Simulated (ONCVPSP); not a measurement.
# Rh: related potentials compared, part 2 of 3

Aim: generate and test one potential in full, then change a few of its settings and see what happens to hardness, ghosts and transferability.

ONCVPSP 4.0.1; first potential PBE, fully relativistic. Step numbers count through all parts.

## Step 6: Changed: core [Ar] 3d10, valence charge 17; reference 4s2 4p6 4d8 5s1; waves now 4s+5s: rc 1.85 …

In full, the change is: core [Ar] 3d10, valence charge 17; reference 4s2 4p6 4d8 5s1; waves now 4s+5s: rc 1.85 bohr, ncon 4, nbas 8, qcut 5.2 1/bohr, 2 projectors; 4p: rc 1.05 bohr, ncon 4, nbas 8, qcut 6.5 1/bohr, 3 projectors, debl 1.3 Ha; 4d: rc 1.25 bohr, ncon 3, nbas 6, qcut 6.5 1/bohr, 2 projectors, debl 3.8 Ha; local potential polynomial inside 1.00 bohr (lpopt 5, dvloc0 2 Ha).

Input file Rh.dat:

```
# ATOM AND REFERENCE CONFIGURATION
# atsym  z   nc   nv     iexc    psfile
  Rh 45.00    6    4        4      upf
#
#   n    l    f
    1    0    2.00
    2    0    2.00
    2    1    6.00
    3    0    2.00
    3    1    6.00
    3    2   10.00
    4    0    2.00
    4    1    6.00
    4    2    8.00
    5    0    1.00
#
# PSEUDOPOTENTIAL AND OPTIMIZATION
# lmax
    2
#
#   l,   rc,      ep,       ncon, nbas, qcut
    0    1.85    0.00    4    8    5.20
    1    1.05    0.00    4    8    6.50
    2    1.25    0.00    3    6    6.50
#
# LOCAL POTENTIAL
# lloc, lpopt,  rc(5),   dvloc0
    4    5    1.00    2.00
#
# VANDERBILT-KLEINMAN-BYLANDER PROJECTORs
# l, nproj, debl
    0    2    1.10
    1    3    1.30
    2    2    3.80
#
# MODEL CORE CHARGE
# icmod, fcfact, rcfact
    2    0.40    0.75
#
# LOG DERIVATIVE ANALYSIS
# epsh1, epsh2, depsh
   -5.00    5.00    0.04
#
# OUTPUT GRID
# rlmax, drl
    6.00    0.01
#
# TEST CONFIGURATIONS
# ncnf
    4
# nvcnf
#   n    l    f
    4
    4    0    2.00
    4    1    6.00
    4    2    8.00
    5    0    0.00
#
    4
    4    0    2.00
    4    1    6.00
    4    2    7.00
    5    0    0.00
#
    4
    4    0    2.00
    4    1    6.00
    4    2    6.00
    5    0    0.00
#
    4
    4    0    2.00
    4    1    6.00
    4    2    7.00
    5    0    1.00
#
```

The run is started by

```bash
oncvpspr.x < Rh.dat > Rh.out
```

What the program wrote to Rh.out (without the consistency checks and plot data):

```text
ONCVPSP  (Optimized Norm-Conservinng Vanderbilt PSeudopotential)
relativistic version 4.0.1

#   n    l    f        energy (Ha)
    1    0    2.00    -8.4620405D+02
    2    0    2.00    -1.2264944D+02
    2    1    6.00    -1.0823981D+02    -1.1355446D+02
    3    0    2.00    -2.1918198D+01
    3    1    6.00    -1.7444844D+01    -1.8359129D+01
    3    2   10.00    -1.0965420D+01    -1.1145722D+01
    4    0    2.00    -3.0299536D+00
    4    1    6.00    -1.8073038D+00    -1.9504733D+00
    4    2    8.00    -2.1266650D-01    -2.2705946D-01
    5    0    1.00    -1.5805734D-01

Reference configufation results
  iterations    28
  all-electron total energy (Ha)   -4.78502626D+03

Begin loop to  construct optimized pseudo wave functions
and semi-local pseudopoentials for all angular momenta

Calculating optimized projector #   1

 for l=   0

    Fraction of norm inside rc  0.983298
    Optimizing pswf for qcut=   5.20 a_B^-1,  ecut=  13.53 Ha
    Residual kinetic energy error=  3.68D-05 Ha

    Energy error per electron        Cutoff
         Ha          eV             Ha
         0.01000     0.27211        6.08
         0.00100     0.02721        7.79
         0.00010     0.00272        9.62
         0.00001     0.00027       45.18

Calculating optimized projector #   2

 for l=   0

    Fraction of norm inside rc  0.087995
    Optimizing pswf for qcut=   5.20 a_B^-1,  ecut=  13.53 Ha
    Residual kinetic energy error=  1.39D-04 Ha

    Energy error per electron        Cutoff
         Ha          eV             Ha
         0.01000     0.27211        4.61
         0.00100     0.02721        6.77
         0.00010     0.00272       14.73
         0.00001     0.00027       61.07

WARNING wellstate: negative energy specified for n= 5 l=  1
WARNING scattering state with energy  0.25000000
WARNING will be used for the first projector

   Wellstate for l =  1  n =  5 kap= -2
     eigenvalue =   0.2500
     asymptotic potential =   0.7500
     half-point radius =  3.9238

   Wellstate for l =  1  n =  6 kap= -2
     eigenvalue =   1.5500
     asymptotic potential =   2.0500
     half-point radius =  3.6667

Calculating optimized projector #   1

 for l=   1

    Fraction of norm inside rc  0.502430
    Optimizing pswf for qcut=   6.51 a_B^-1,  ecut=  21.18 Ha
    Residual kinetic energy error=  1.78D-02 Ha

    Energy error per electron        Cutoff
         Ha          eV             Ha
         0.01000     0.27211       27.10
         0.00100     0.02721      156.09
         0.00010     0.00272      187.34
         0.00001     0.00027      246.70

Calculating optimized projector #   2

 for l=   1

    Fraction of norm inside rc  0.049425
    Optimizing pswf for qcut=   6.51 a_B^-1,  ecut=  21.18 Ha
    Residual kinetic energy error=  2.98D-03 Ha

    Energy error per electron        Cutoff
         Ha          eV             Ha
         0.01000     0.27211       10.02
         0.00100     0.02721       31.93
         0.00010     0.00272      203.31
         0.00001     0.00027      250.27

Calculating optimized projector #   3

 for l=   1

    Fraction of norm inside rc  0.044312
    Optimizing pswf for qcut=   6.51 a_B^-1,  ecut=  21.18 Ha
    Residual kinetic energy error=  3.84D-03 Ha

    Energy error per electron        Cutoff
         Ha          eV             Ha
         0.01000     0.27211       11.25
         0.00100     0.02721       31.85
         0.00010     0.00272      149.87
         0.00001     0.00027      309.51

   Wellstate for l =  1  n =  5 kap=  1
     eigenvalue =  -0.6505

   Wellstate for l =  1  n =  6 kap=  1
     eigenvalue =   1.5326

Calculating optimized projector #   1

 for l=   1

    Fraction of norm inside rc  0.535910
    Optimizing pswf for qcut=   6.51 a_B^-1,  ecut=  21.18 Ha
    Residual kinetic energy error=  1.75D-02 Ha

    Energy error per electron        Cutoff
         Ha          eV             Ha
         0.01000     0.27211       27.58
         0.00100     0.02721      158.53
         0.00010     0.00272      189.07
         0.00001     0.00027      250.68

Calculating optimized projector #   2

 for l=   1

    Fraction of norm inside rc  0.049278
    Optimizing pswf for qcut=   6.51 a_B^-1,  ecut=  21.18 Ha
    Residual kinetic energy error=  2.77D-03 Ha

    Energy error per electron        Cutoff
         Ha          eV             Ha
         0.01000     0.27211       10.65
         0.00100     0.02721       30.69
         0.00010     0.00272      163.28
         0.00001     0.00027      248.14

Calculating optimized projector #   3

 for l=   1

    Fraction of norm inside rc  0.043883
    Optimizing pswf for qcut=   6.51 a_B^-1,  ecut=  21.18 Ha
    Residual kinetic energy error=  3.58D-03 Ha

    Energy error per electron        Cutoff
         Ha          eV             Ha
         0.01000     0.27211       11.62
         0.00100     0.02721       31.45
         0.00010     0.00272      131.31
         0.00001     0.00027      301.69

   Wellstate for l =  2  n =  6 kap= -3
     eigenvalue =   3.5873
     asymptotic potential =   4.0873
     half-point radius =  2.8560

Calculating optimized projector #   1

 for l=   2

    Fraction of norm inside rc  0.381587
    Optimizing pswf for qcut=   6.51 a_B^-1,  ecut=  21.16 Ha
    Residual kinetic energy error=  5.88D-03 Ha

    Energy error per electron        Cutoff
         Ha          eV             Ha
         0.01000     0.27211       19.66
         0.00100     0.02721       42.53
         0.00010     0.00272       85.21

Calculating optimized projector #   2

 for l=   2

    Fraction of norm inside rc  0.081473
    Optimizing pswf for qcut=   6.51 a_B^-1,  ecut=  21.16 Ha
    Residual kinetic energy error=  1.33D-02 Ha

    Energy error per electron        Cutoff
         Ha          eV             Ha
         0.01000     0.27211       21.94
         0.00100     0.02721       28.95
         0.00010     0.00272       54.74
         0.00001     0.00027       92.10

   Wellstate for l =  2  n =  6 kap=  2
     eigenvalue =   3.5729

Calculating optimized projector #   1

 for l=   2

    Fraction of norm inside rc  0.393673
    Optimizing pswf for qcut=   6.51 a_B^-1,  ecut=  21.16 Ha
    Residual kinetic energy error=  6.60D-03 Ha

    Energy error per electron        Cutoff
         Ha          eV             Ha
         0.01000     0.27211       19.97
         0.00100     0.02721       44.59
         0.00010     0.00272       86.78

Calculating optimized projector #   2

 for l=   2

    Fraction of norm inside rc  0.081409
    Optimizing pswf for qcut=   6.51 a_B^-1,  ecut=  21.16 Ha
    Residual kinetic energy error=  1.43D-02 Ha

    Energy error per electron        Cutoff
         Ha          eV             Ha
         0.01000     0.27211       22.17
         0.00100     0.02721       29.55
         0.00010     0.00272       55.96
         0.00001     0.00027       92.75

Construct Vanderbilt / Kleinmman-Bylander projectors

B matrix Hermiticity error, ll=  0  kap= -1
   1   2    2.9435D-04

  Orthonormal projector coefficients  1.1011E+01  1.7416E+00

B matrix Hermiticity error, ll=  1  kap= -2
   1   2    2.5040D-04
   1   3   -4.2182D-04
   2   3    5.9204D-05

  Orthonormal projector coefficients -2.2110E+02  1.4505E+01  5.3649E+00

B matrix Hermiticity error, ll=  1  kap=  1
   1   2    2.7548D-04
   1   3   -4.5283D-04
   2   3    6.0163D-05

  Orthonormal projector coefficients -2.2453E+02  1.3726E+01  5.1556E+00

B matrix Hermiticity error, ll=  2  kap= -3
   1   2   -4.2760D-04

  Orthonormal projector coefficients  6.1079E+00  2.5826E+00

B matrix Hermiticity error, ll=  2  kap=  2
   1   2   -4.3604D-04

  Orthonormal projector coefficients  6.9831E+00  2.8934E+00

 Orthonormal scalar projector coefficients, l =  1
 -2.2181E+02  1.4073E+01  5.1003E+00 -1.1150E-01  4.6299E-02  8.6282E-06

 Orthonormal spin-orbit projector coefficients, l =  1
  1.5573E+01 -1.2632E+01 -9.0267E-01  7.2494E-01  1.8406E-01 -2.3943E-04

 Orthonormal scalar projector coefficients, l =  2
  6.4396E+00  2.7230E+00  1.5108E-03  7.4662E-04

 Orthonormal spin-orbit projector coefficients, l =  2
 -4.8365E-01 -4.3504E-02  4.3056E-02  9.7042E-03

Model core correction analysis
  based on d2Exc/dn_idn_j

d2excae - all-electron derivatives

   -2.633698D-02   -2.324656D-02   -1.329373D-02   -1.312634D-03
   -2.324664D-02   -2.152557D-02   -1.382717D-02   -1.596444D-03
   -1.329383D-02   -1.382722D-02   -1.348488D-02   -6.681616D-03
   -1.312609D-03   -1.596330D-03   -6.680863D-03   -2.292757D-02

d2excps - pseudofunction derivatives with no core correction

   -5.248575D-02   -3.234179D-02   -1.719163D-02   -3.133071D-03
   -3.234268D-02   -3.106245D-02   -1.987287D-02   -2.125429D-03
   -1.719137D-02   -1.987304D-02   -1.892290D-02   -8.566972D-03
   -3.135057D-03   -2.125070D-03   -8.565311D-03   -2.838578D-02

rms 2nd derivative error    8.356595E-03

amplitude prefactor, scale prefactor
   15.0166    1.1174

d2excps - pseudofunction derivatives with core correction

   -2.913176D-02   -2.644210D-02   -1.565696D-02   -1.453138D-03
   -2.644196D-02   -2.913359D-02   -1.946204D-02   -1.710535D-03
   -1.565702D-02   -1.946222D-02   -1.891032D-02   -8.451560D-03
   -1.453009D-03   -1.710156D-03   -8.449898D-03   -2.826480D-02

rms 2nd derivative error    3.750317E-03

Pseudoatom total energy -111.121100

Diagnostic tests using Vanderbilt-Kleinman-Bylander pseudopotentials
  relativistic with J = L +/- 1/2 projectors

   l  kap   rcore       rmatch      e in        delta e    norm test   slope test

   0  -1   1.8522463   1.9084845  -3.0299536   0.0000023   1.0001885   1.0001662
   0  -1   1.8522463   1.9084845  -0.1580573   0.0000014   1.0000241   1.0000185

   1  -2   1.0555737   1.0876232  -1.8073038  -0.0000608   1.0001643   1.0002650
   1   1   1.0555737   1.0876232  -1.9504733   0.0000139   1.0001790   1.0001811
   1  -2   1.0555737   1.0876232   0.2500000   0.0000113   1.0004309   1.0004309
   1   1   1.0555737   1.0876232   0.2326465   0.0000150   1.0004433   1.0004433
   1  -2   1.0555737   1.0876232   1.5500000   0.0000125   1.0005197   1.0005197
   1   1   1.0555737   1.0876232   1.5319586   0.0000122   1.0005351   1.0005351

   2  -3   1.2555384   1.2936592  -0.2126665  -0.0000834   1.0000393   0.9996246
   2   2   1.2555384   1.2936592  -0.2270595  -0.0000346   1.0000647   0.9995018
   2  -3   1.2555384   1.2936592   3.5873335   0.0000510   1.0003898   1.0003898
   2   2   1.2555384   1.2936592   3.5807446   0.0000645   1.0003807   1.0003807

Diagnostic tests using Vanderbilt-Kleinman-Bylander pseudopotentials
  relativistic with scalar and spin-orbit non-local projectors

   l  kap   rcore       rmatch      e in        delta e    norm test   slope test

   0  -1   1.8522463   1.9084845  -3.0299536   0.0000023   1.0001885   1.0001662
   0  -1   1.8522463   1.9084845  -0.1580573   0.0000014   1.0000241   1.0000185

   1  -2   1.0555737   1.0876232  -1.8073038   0.0188155   1.0009949   1.0287107
   1   1   1.0555737   1.0876232  -1.9504733   0.0198020   1.0007179   1.0232486
   1  -2   1.0555737   1.0876232   0.2500000   0.0341319   1.0010328   1.0010328
   1   1   1.0555737   1.0876232   0.2326465   0.0330164   1.0012522   1.0012522
   1  -2   1.0555737   1.0876232   1.5500000   0.0318786   1.0016693   1.0016693
   1   1   1.0555737   1.0876232   1.5319586   0.0301549   1.0019399   1.0019399

   2  -3   1.2555384   1.2936592  -0.2126665  -0.0004892   0.9998126   0.9965934
   2   2   1.2555384   1.2936592  -0.2270595  -0.0004521   0.9998534   0.9967471
   2  -3   1.2555384   1.2936592   3.5873335  -0.0005978   1.0003124   1.0003124
   2   2   1.2555384   1.2936592   3.5807446  -0.0005712   1.0003028   1.0003028

Ghost test for J = L + 1/2

 Testing for bound ghosts
   n   l    E NL Schr. Eq   E Basis Diag.   E Cutoff

   1   0       -3.029951       -3.029947     77.37
   2   0       -0.158056       -0.122914     77.37

       1                      -17.960465    353.90  WARNING - GHOST(-)
   2   1       -1.807365       -1.804395    353.90

   3   2       -0.212750       -0.189225    116.20

 Testing for highly-localized positive-energy ghosts
       l    <radius>/rc     E Basis Diag.   E Cutoff

       0        0.957422        3.796298     77.37  WARNING - GHOST(+)

Ghost test for J = L - 1/2

 Testing for bound ghosts
   n   l    E NL Schr. Eq   E Basis Diag.   E Cutoff

   1   0       -3.029951       -3.029947     77.37
   2   0       -0.158056       -0.122914     77.37

       1                      -23.723430    353.90  WARNING - GHOST(-)
   2   1       -1.950459       -1.948290    353.90

   3   2       -0.227094       -0.205253    116.20

 Testing for highly-localized positive-energy ghosts
       l    <radius>/rc     E Basis Diag.   E Cutoff

       0        0.957422        3.796298     77.37  WARNING - GHOST(+)

Test configuration 0

   n   l kap    f        eae           eps        diff
   1   0  -1  2.0000 -846.20405329
   2   0  -1  2.0000 -122.64944065
   2   1  -2  4.0000 -108.23981457
   2   1   1  2.0000 -113.55445706
   3   0  -1  2.0000  -21.91819834
   3   1  -2  4.0000  -17.44484373
   3   1   1  2.0000  -18.35912855
   3   2  -3  6.0000  -10.96541991
   3   2   2  4.0000  -11.14572175
   4   0  -1  2.0000   -3.02995362   -3.02995129    2.33E-06
   4   1  -2  4.0000   -1.80730379   -1.80736464   -6.08E-05
   4   1   1  2.0000   -1.95047326   -1.95045939    1.39E-05
   4   2  -3  4.8000   -0.21266650   -0.21274989   -8.34E-05
   4   2   2  3.2000   -0.22705946   -0.22709410   -3.46E-05
   5   0  -1  1.0000   -0.15805734   -0.15805590    1.44E-06

    Total energies and differences
      AE_ref= -4.78502626E+03  AE_tst= -4.78502626E+03  dif=  0.00E+00
      PS_ref= -1.11121100E+02  PS_tst= -1.11121100E+02  dif= -5.68E-14
      PSP excitation error=  5.68E-14

Test configuration 1

   n   l kap    f        eae           eps        diff
   1   0  -1  2.0000 -846.48610063
   2   0  -1  2.0000 -122.92722728
   2   1  -2  4.0000 -108.51781652
   2   1   1  2.0000 -113.83255165
   3   0  -1  2.0000  -22.19721819
   3   1  -2  4.0000  -17.72385914
   3   1   1  2.0000  -18.63811852
   3   2  -3  6.0000  -11.24409315
   3   2   2  4.0000  -11.42438059
   4   0  -1  2.0000   -3.31251033   -3.31426042   -1.75E-03
   4   1  -2  4.0000   -2.09121651   -2.09172056   -5.04E-04
   4   1   1  2.0000   -2.23402550   -2.23458201   -5.57E-04
   4   2  -3  4.8000   -0.49332277   -0.49337420   -5.14E-05
   4   2   2  3.2000   -0.50808335   -0.50809689   -1.35E-05
   5   0  -1  0.0000   -0.39613364   -0.39613364    0.00E+00

    Total energies and differences
      AE_ref= -4.78502626E+03  AE_tst= -4.78475203E+03  dif=  2.74E-01
      PS_ref= -1.11121100E+02  PS_tst= -1.10846806E+02  dif=  2.74E-01
      PSP excitation error= -6.09E-05

Test configuration 2

   n   l kap    f        eae           eps        diff
   1   0  -1  2.0000 -846.98284549
   2   0  -1  2.0000 -123.42828212
   2   1  -2  4.0000 -109.01859772
   2   1   1  2.0000 -114.33323438
   3   0  -1  2.0000  -22.69603844
   3   1  -2  4.0000  -18.22265476
   3   1   1  2.0000  -19.13699348
   3   2  -3  6.0000  -11.74337819
   3   2   2  4.0000  -11.92369718
   4   0  -1  2.0000   -3.80000455   -3.80171980   -1.72E-03
   4   1  -2  4.0000   -2.57180342   -2.57213087   -3.27E-04
   4   1   1  2.0000   -2.71650943   -2.71682806   -3.19E-04
   4   2  -3  4.2000   -0.93935359   -0.93943975   -8.62E-05
   4   2   2  2.8000   -0.95572741   -0.95576445   -3.70E-05
   5   0  -1  0.0000   -0.72287843   -0.72287843    0.00E+00

    Total energies and differences
      AE_ref= -4.78502626E+03  AE_tst= -4.78403502E+03  dif=  9.91E-01
      PS_ref= -1.11121100E+02  PS_tst= -1.10129739E+02  dif=  9.91E-01
      PSP excitation error= -1.21E-04

Test configuration 3

   n   l kap    f        eae           eps        diff
   1   0  -1  2.0000 -847.56010363
   2   0  -1  2.0000 -124.01183699
   2   1  -2  4.0000 -109.60184567
   2   1   1  2.0000 -114.91636137
   3   0  -1  2.0000  -23.27363344
   3   1  -2  4.0000  -18.80017035
   3   1   1  2.0000  -19.71473567
   3   2  -3  6.0000  -12.32188724
   3   2   2  4.0000  -12.50229056
   4   0  -1  2.0000   -4.35410114   -4.35646804   -2.37E-03
   4   1  -2  4.0000   -3.11567931   -3.11552890    1.50E-04
   4   1   1  2.0000   -3.26320355   -3.26295284    2.51E-04
   4   2  -3  3.6000   -1.44449742   -1.44438570    1.12E-04
   4   2   2  2.4000   -1.46254490   -1.46236263    1.82E-04
   5   0  -1  0.0000   -1.09064636   -1.09064636    0.00E+00

    Total energies and differences
      AE_ref= -4.78502626E+03  AE_tst= -4.78284060E+03  dif=  2.19E+00
      PS_ref= -1.11121100E+02  PS_tst= -1.08935322E+02  dif=  2.19E+00
      PSP excitation error= -1.17E-04

Test configuration 4

   n   l kap    f        eae           eps        diff
   1   0  -1  2.0000 -846.63955259
   2   0  -1  2.0000 -123.09003204
   2   1  -2  4.0000 -108.68008735
   2   1   1  2.0000 -113.99461070
   3   0  -1  2.0000  -22.35715437
   3   1  -2  4.0000  -17.88379272
   3   1   1  2.0000  -18.79812431
   3   2  -3  6.0000  -11.40482491
   3   2   2  4.0000  -11.58514852
   4   0  -1  2.0000   -3.46029472   -3.45929931    9.95E-04
   4   1  -2  4.0000   -2.23196713   -2.23170048    2.67E-04
   4   1   1  2.0000   -2.37669879   -2.37625276    4.46E-04
   4   2  -3  4.2000   -0.60702385   -0.60716614   -1.42E-04
   4   2   2  2.8000   -0.62295181   -0.62302996   -7.81E-05
   5   0  -1  1.0000   -0.44553743   -0.44544034    9.71E-05

    Total energies and differences
      AE_ref= -4.78502626E+03  AE_tst= -4.78461732E+03  dif=  4.09E-01
      PS_ref= -1.11121100E+02  PS_tst= -1.10712055E+02  dif=  4.09E-01
      PSP excitation error= -1.01E-04
```

Run time: 13 s. Hardware: 1 thread, shared host.

The projector energies used in the p channel were -1.807, 0.250, 1.550 Ha (j = l + 1/2); the program set a typed value aside.

Energies count from the reference configuration 4s2 4p6 4d8 5s1; the error is all-electron less pseudo.

```tsv
valence configuration	charge	ΔE all-electron (eV)	error AE − PS (meV)
4s2 4p6 4d8 5s0	+1	7.462	-1.7
4s2 4p6 4d7 5s0	+2	26.973	-3.3
4s2 4p6 4d6 5s0	+3	59.475	-3.2
4s2 4p6 4d7 5s1	+1	11.128	-2.7
```

Compared with the first run, the loose cutoff goes from 16 Ha to 159 Ha, the largest error in the tests that it solved is -3.3 meV (4s2 4p6 4d7 5s0) and a bound ghost appears (p3/2, p1/2).

[end of part 2 of 3]
